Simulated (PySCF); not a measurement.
# Pm2O3: forces at shaken geometries

How stiff is Pm2O3? Its atoms are displaced at random by several amounts. The species was built from a template and needn't be a known compound.

Computed with PySCF 2.14.0. Level: B3LYP, Pm lcecp-1-SVP with ECP50, O def2-SVP; scalar-relativistic core potentials, no spin–orbit coupling.

5 further runs of the same task are left out: 2 for a known fault of the program, 3 that didn't finish.

**1. Starting geometry**

5 atoms, charge 0, spin multiplicity 1.

Bond lengths: Pm1–Pm2 2.915 Å, Pm1–O3 2.142 Å, Pm1–O4 2.142 Å, Pm1–O5 2.142 Å, Pm2–O3 2.142 Å, Pm2–O4 2.142 Å, Pm2–O5 2.142 Å. Angles: Pm2–Pm1–O3 47.1°, Pm2–Pm1–O4 47.1°, Pm2–Pm1–O5 47.1°, O3–Pm1–O4 78.8°, O3–Pm1–O5 78.8°, O4–Pm1–O5 78.8°, Pm1–Pm2–O3 47.1°, Pm1–Pm2–O4 47.1°, Pm1–Pm2–O5 47.1°, O3–Pm2–O4 78.8°, O3–Pm2–O5 78.8°, O4–Pm2–O5 78.8°, Pm1–O3–Pm2 85.7°, Pm1–O4–Pm2 85.7°, Pm1–O5–Pm2 85.7°.

As a file:

```xyz
5
O3Pm2
Pm    0.0000    0.0000    1.4573
Pm    0.0000    0.0000   -1.4573
O     1.5700    0.0000    0.0000
O    -0.7850    1.3596    0.0000
O    -0.7850   -1.3596    0.0000
```

Formal oxidation states: Pm +3. Each metal's 4 4f electrons lie in its core potential, so multiplicities, spins and levels count the valence alone. An earlier session relaxed this geometry at B3LYP, Pm lcecp-1-SVP with ECP50, O def2-SVP (singlet, point group D3h).

Its energy there is -293.970312 Eh.

**2. Atoms moved at random, σ = 0.03 Å**

Input file run.py (the lines that set the calculation):

```python
mol = gto.M(atom='''
Pm     0.00031     0.03456     1.43709
Pm    -0.04993    -0.00847    -1.42614
O      1.59982    -0.02864    -0.04367
O     -0.76784     1.36968     0.00768
O     -0.78236    -1.36714     0.02505''',
    basis={'Pm': 'lcecp-1-SVP', 'O': 'def2-SVP'},
    ecp={'Pm': 'lcecp-1-SVP'},
    charge=0, spin=0)
mf = dft.RKS(mol, xc='B3LYP')
mf.grids.atom_grid = (50, 194)  # f atoms: unpruned, at least (60, 302)
mf = mf.density_fit()  # fitting sets: Pm AutoAux, O def2-universal-JKFIT
mf.conv_tol = 1e-08; mf.max_cycle = 55
mf.kernel(dm0)  # dm0: the density of the relaxed state
```

Command:

```sh
$ OMP_NUM_THREADS=2 python run.py
```

Log:

```text
init E= -293.982141328695
  HOMO = -0.192142215126264  LUMO = -0.0549895790266091  gap/eV = 3.73211
cycle= 1 E= -293.967644854101  delta_E= 0.0145  |g|= 0.0374  |ddm|= 0.192
  HOMO = -0.182789906324704  LUMO = -0.0526402058742665  gap/eV = 3.54155
cycle= 2 E= -293.965294978552  delta_E= 0.00235  |g|= 0.113  |ddm|= 0.135
  HOMO = -0.187305277370189  LUMO = -0.0527193576192724  gap/eV = 3.66227
cycle= 3 E= -293.968037369174  delta_E= -0.00274  |g|= 0.00937  |ddm|= 0.0826
  HOMO = -0.187598956073  LUMO = -0.0528939452840314  gap/eV = 3.66551
cycle= 4 E= -293.968055218672  delta_E= -1.78e-05  |g|= 0.00401  |ddm|= 0.0176
  HOMO = -0.187899492428368  LUMO = -0.0529228758017905  gap/eV = 3.67290
cycle= 5 E= -293.968057035169  delta_E= -1.82e-06  |g|= 0.0028  |ddm|= 0.0049
  HOMO = -0.187766836222522  LUMO = -0.052934437399301  gap/eV = 3.66898
cycle= 6 E= -293.968058626162  delta_E= -1.59e-06  |g|= 0.000637  |ddm|= 0.00262
  HOMO = -0.187761730035152  LUMO = -0.0529264284928469  gap/eV = 3.66906
cycle= 7 E= -293.968058686047  delta_E= -5.99e-08  |g|= 0.000456  |ddm|= 0.00112
  HOMO = -0.187791967485119  LUMO = -0.0529260285768705  gap/eV = 3.66989
cycle= 8 E= -293.968058728089  delta_E= -4.2e-08  |g|= 0.000131  |ddm|= 0.000453
  HOMO = -0.187784654104249  LUMO = -0.0529274555107378  gap/eV = 3.66965
cycle= 9 E= -293.968058732341  delta_E= -4.25e-09  |g|= 2.52e-05  |ddm|= 0.000211
  HOMO = -0.187781868399888  LUMO = -0.0529272939551115  gap/eV = 3.66958
Extra cycle  E= -293.96805873162  delta_E= 7.22e-10  |g|= 6.23e-05  |ddm|= 0.000116
converged SCF energy = -293.96805873162
```

It took 7.3 s on 2 threads of Arm Neoverse V1, shared host.

Read off: E = -293.968059 Eh (+0.061 eV from the relaxed state), HOMO -5.11 eV, LUMO -1.44 eV, Mulliken charge on Pm1 +0.92 e, largest force component 1.329 eV/Å. 

```csv
atom,Fx,Fy,Fz (eV/Å)
Pm1,0.647,-0.337,0.909
Pm2,0.542,-0.248,-1.329
O3,-0.628,0.148,0.180
O4,-0.325,0.445,0.059
O5,-0.236,-0.008,0.182
```

**3. Atoms moved at random, σ = 0.03 Å**

Input file run.py (the lines that set the calculation):

```python
mol = gto.M(atom='''
Pm    -0.02739     0.05400     1.47373
Pm     0.02345    -0.01655    -1.45528
O      1.56325    -0.03066    -0.01498
O     -0.77316     1.36293     0.01850
O     -0.78615    -1.36973    -0.02196''',
    basis={'Pm': 'lcecp-1-SVP', 'O': 'def2-SVP'},
    ecp={'Pm': 'lcecp-1-SVP'},
    charge=0, spin=0)
mf = dft.RKS(mol, xc='B3LYP')
mf.grids.atom_grid = (50, 194)  # f atoms: unpruned, at least (60, 302)
mf = mf.density_fit()  # fitting sets: Pm AutoAux, O def2-universal-JKFIT
mf.conv_tol = 1e-08; mf.max_cycle = 55
mf.kernel(dm0)  # dm0: the density of the relaxed state
```

Command:

```sh
$ OMP_NUM_THREADS=2 python run.py
```

Log:

```text
init E= -293.960819158624
  HOMO = -0.185550208725601  LUMO = -0.0553489849649482  gap/eV = 3.54296
cycle= 1 E= -293.968764742646  delta_E= -0.00795  |g|= 0.0291  |ddm|= 0.212
  HOMO = -0.178784955517173  LUMO = -0.0544208267925461  gap/eV = 3.38412
cycle= 2 E= -293.96802146248  delta_E= 0.000743  |g|= 0.068  |ddm|= 0.0915
  HOMO = -0.182949828487804  LUMO = -0.0542839784293068  gap/eV = 3.50118
cycle= 3 E= -293.968996391664  delta_E= -0.000975  |g|= 0.0144  |ddm|= 0.0591
  HOMO = -0.182837583464654  LUMO = -0.0542124165780066  gap/eV = 3.50007
cycle= 4 E= -293.969038508284  delta_E= -4.21e-05  |g|= 0.00334  |ddm|= 0.0145
  HOMO = -0.182551156910787  LUMO = -0.0542467090503627  gap/eV = 3.49134
cycle= 5 E= -293.969039469738  delta_E= -9.61e-07  |g|= 0.00282  |ddm|= 0.00498
  HOMO = -0.18273742923623  LUMO = -0.0542533453122397  gap/eV = 3.49623
cycle= 6 E= -293.969041131308  delta_E= -1.66e-06  |g|= 0.000564  |ddm|= 0.0027
  HOMO = -0.182743466829958  LUMO = -0.0542420476275015  gap/eV = 3.49670
cycle= 7 E= -293.969041209435  delta_E= -7.81e-08  |g|= 0.000284  |ddm|= 0.00132
  HOMO = -0.182737938534871  LUMO = -0.0542445534635693  gap/eV = 3.49648
cycle= 8 E= -293.969041224564  delta_E= -1.51e-08  |g|= 0.000162  |ddm|= 0.00037
  HOMO = -0.182738972291673  LUMO = -0.0542455249712321  gap/eV = 3.49648
cycle= 9 E= -293.969041230314  delta_E= -5.75e-09  |g|= 2.16e-05  |ddm|= 0.000171
  HOMO = -0.182734413571218  LUMO = -0.0542444360175546  gap/eV = 3.49639
Extra cycle  E= -293.969041229811  delta_E= 5.02e-10  |g|= 5.25e-05  |ddm|= 8.89e-05
converged SCF energy = -293.969041229811
```

Wall time 7.3 s (2 threads of Arm Neoverse V1, shared host).

Read off: E = -293.969041 Eh (+0.035 eV from the relaxed state), HOMO -4.97 eV, LUMO -1.48 eV, Mulliken charge on Pm1 +0.93 e, largest force component 0.617 eV/Å. 

```csv
atom,Fx,Fy,Fz (eV/Å)
Pm1,0.126,-0.579,-0.617
Pm2,-0.135,-0.216,-0.069
O3,0.063,0.185,0.393
O4,-0.098,0.220,-0.034
O5,0.043,0.390,0.327
```

**4. Atoms moved at random, σ = 0.06 Å**

Input file run.py (the lines that set the calculation):

```python
mol = gto.M(atom='''
Pm     0.02581     0.01705     1.53536
Pm     0.07875     0.00530    -1.45815
O      1.54984    -0.00273    -0.02672
O     -0.77725     1.32124    -0.01744
O     -0.87716    -1.34086    -0.03306''',
    basis={'Pm': 'lcecp-1-SVP', 'O': 'def2-SVP'},
    ecp={'Pm': 'lcecp-1-SVP'},
    charge=0, spin=0)
mf = dft.RKS(mol, xc='B3LYP')
mf.grids.atom_grid = (50, 194)  # f atoms: unpruned, at least (60, 302)
mf = mf.density_fit()  # fitting sets: Pm AutoAux, O def2-universal-JKFIT
mf.conv_tol = 1e-08; mf.max_cycle = 55
mf.kernel(dm0)  # dm0: the density of the relaxed state
```

Command:

```sh
$ OMP_NUM_THREADS=2 python run.py
```

Log:

```text
init E= -293.925605111494
  HOMO = -0.184668945699237  LUMO = -0.0626206893817476  gap/eV = 3.32110
cycle= 1 E= -293.957790347094  delta_E= -0.0322  |g|= 0.087  |ddm|= 0.353
  HOMO = -0.151548863945798  LUMO = -0.0619858586471016  gap/eV = 2.43713
cycle= 2 E= -293.939390185052  delta_E= 0.0184  |g|= 0.303  |ddm|= 0.351
  HOMO = -0.1719945979149  LUMO = -0.0604512534422611  gap/eV = 3.03525
cycle= 3 E= -293.959901200954  delta_E= -0.0205  |g|= 0.0208  |ddm|= 0.234
  HOMO = -0.17350958877746  LUMO = -0.0593442853528472  gap/eV = 3.10660
cycle= 4 E= -293.959980693602  delta_E= -7.95e-05  |g|= 0.014  |ddm|= 0.0409
  HOMO = -0.172982927982268  LUMO = -0.0595430570978354  gap/eV = 3.08686
cycle= 5 E= -293.960019267789  delta_E= -3.86e-05  |g|= 0.00535  |ddm|= 0.0146
  HOMO = -0.173306989975913  LUMO = -0.0596810779461664  gap/eV = 3.09192
cycle= 6 E= -293.960024838698  delta_E= -5.57e-06  |g|= 0.00159  |ddm|= 0.0064
  HOMO = -0.173344828380547  LUMO = -0.0596207593855561  gap/eV = 3.09459
cycle= 7 E= -293.960025359038  delta_E= -5.2e-07  |g|= 0.00114  |ddm|= 0.00327
  HOMO = -0.173354338186982  LUMO = -0.0596226072663224  gap/eV = 3.09480
cycle= 8 E= -293.960025597562  delta_E= -2.39e-07  |g|= 0.000426  |ddm|= 0.00108
  HOMO = -0.17336462157861  LUMO = -0.0596353215639893  gap/eV = 3.09473
cycle= 9 E= -293.960025642748  delta_E= -4.52e-08  |g|= 6.27e-05  |ddm|= 0.00059
  HOMO = -0.173358867367682  LUMO = -0.0596324697168465  gap/eV = 3.09465
cycle= 10 E= -293.960025643735  delta_E= -9.88e-10  |g|= 1.6e-05  |ddm|= 8.35e-05
  HOMO = -0.17335611230326  LUMO = -0.0596333931383087  gap/eV = 3.09455
Extra cycle  E= -293.960025643372  delta_E= 3.64e-10  |g|= 4.42e-05  |ddm|= 5.58e-05
converged SCF energy = -293.960025643372
```

Run time: 7.3 s. Hardware: 2 threads of Arm Neoverse V1, shared host.

Read off: E = -293.960026 Eh (+0.280 eV from the relaxed state), HOMO -4.72 eV, LUMO -1.62 eV, Mulliken charge on Pm1 +0.96 e, largest force component 2.970 eV/Å. 

```csv
atom,Fx,Fy,Fz (eV/Å)
Pm1,-0.843,-0.335,-2.970
Pm2,-1.281,-0.416,-0.103
O3,0.866,-0.159,1.332
O4,0.248,0.322,0.924
O5,1.010,0.587,0.817
```

**5. The displacements side by side**

| σ (Å) | energy rise (eV) | harmonic estimate −½ F·u (eV) | largest force component (eV/Å) |
| --- | --- | --- | --- |
| 0.03 | 0.061 | 0.062 | 1.33 |
| 0.03 | 0.035 | 0.034 | 0.62 |
| 0.06 | 0.280 | 0.275 | 2.97 |

Every displacement raises the energy. For a harmonic well the rise equals −½ F·u; the two differ by at most 2 % here (a move with σ = 0.06 Å), from anharmonicity, the grid and the small forces left at the relaxed point. The bases are small and lack diffuse functions. Spin–orbit coupling is left out.
